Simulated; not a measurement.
## CH₃Cl₂ISi, SMILES C[Si](Cl)(Cl)I: vertical energies of changing the electron count, step by step

With the program, Python API.

Typed at the interpreter:
```pycon
>>> import dft as az
>>> def single_point(molecule, charge=0, unpaired=0):
...     calc = (
...         molecule.calculation()
...         .basis(gaussian="def2-SVPD")
...         .functional("pbe", dispersion="d4")
...     )
...     if charge:
...         calc = calc.charge(charge)
...     if unpaired:
...         calc = calc.spin("collinear", total=unpaired)
...     return calc.run(threads=1).report["free_energy_ev"]
...
>>> geometry_ang = [
...     ("C", (-0.679, -0.3417, 0.7206)),
...     ("Si", (0.5282, 0.1544, -0.5505)),
...     ("Cl", (2.2303, -0.8817, -0.2416)),
...     ("Cl", (-0.0267, -0.38, -2.4194)),
...     ("I", (0.9823, 2.5483, -0.5116)),
...     ("H", (-0.9382, -1.3552, 0.6931)),
...     ("H", (-1.6484, 0.2253, 0.5396)),
...     ("H", (-0.3564, -0.0266, 1.714)),
... ]
>>> system = az.Crystal.molecule()
>>> for symbol, xyz in geometry_ang:
...     system = system.atom(symbol, xyz)
...
>>> # delta-SCF style differences, no relaxation
>>> parent = single_point(system, 0, 0)

>>> cation = single_point(system, 1, 1)
>>> print(f"E(N)   = {parent:.5f} eV")
E(N)   = -42087.33025 eV
>>> print(f"E(N-1) = {cation:.5f} eV  (1 unpaired)")
E(N-1) = -42077.60686 eV  (1 unpaired)
>>> print(f"vertical ionisation energy {cation - parent:.3f} eV")
vertical ionisation energy 9.723 eV
>>> anion = single_point(system, -1, 1)
>>> print(f"E(N+1) = {anion:.5f} eV  (1 unpaired)")
E(N+1) = -42087.09524 eV  (1 unpaired)
>>> print(f"vertical electron affinity {parent - anion:.3f} eV" + ("" if anion < parent else " (unbound in this basis)"))
vertical electron affinity -0.235 eV (unbound in this basis)
>>> print(f"fundamental gap IP - EA = {cation + anion - 2 * parent:.3f} eV")
fundamental gap IP - EA = 9.958 eV
```

At this unrelaxed geometry removing an electron costs 9.72 eV and an added one is unbound in this basis (by 0.24 eV).

Reading the output:
- Total energies depend on the basis set; only differences at equal settings carry meaning.
- The geometry is a force-field or estimated start, not a minimum of this method, and the basis set is short of its limit. All parts are taken at fixed geometry, without zero-point energy. At an unrelaxed start these energies can be a whole eV from those at the minimum, and a small affinity can change sign.
- def2 sets replace the cores of elements past krypton by effective core potentials.
- A negative electron affinity means that the anion is unbound here; its size hangs on the basis and tends to about zero as the basis grows, and so does its part in any gap built on it.
- Timing: 48 s on 1 thread of Intel(R) Xeon(R) Platinum 8488C (Sapphire Rapids), with other jobs on the host, peak memory 0.43 GiB.

(Lines on the test bed's own set-up are left out of the output.)
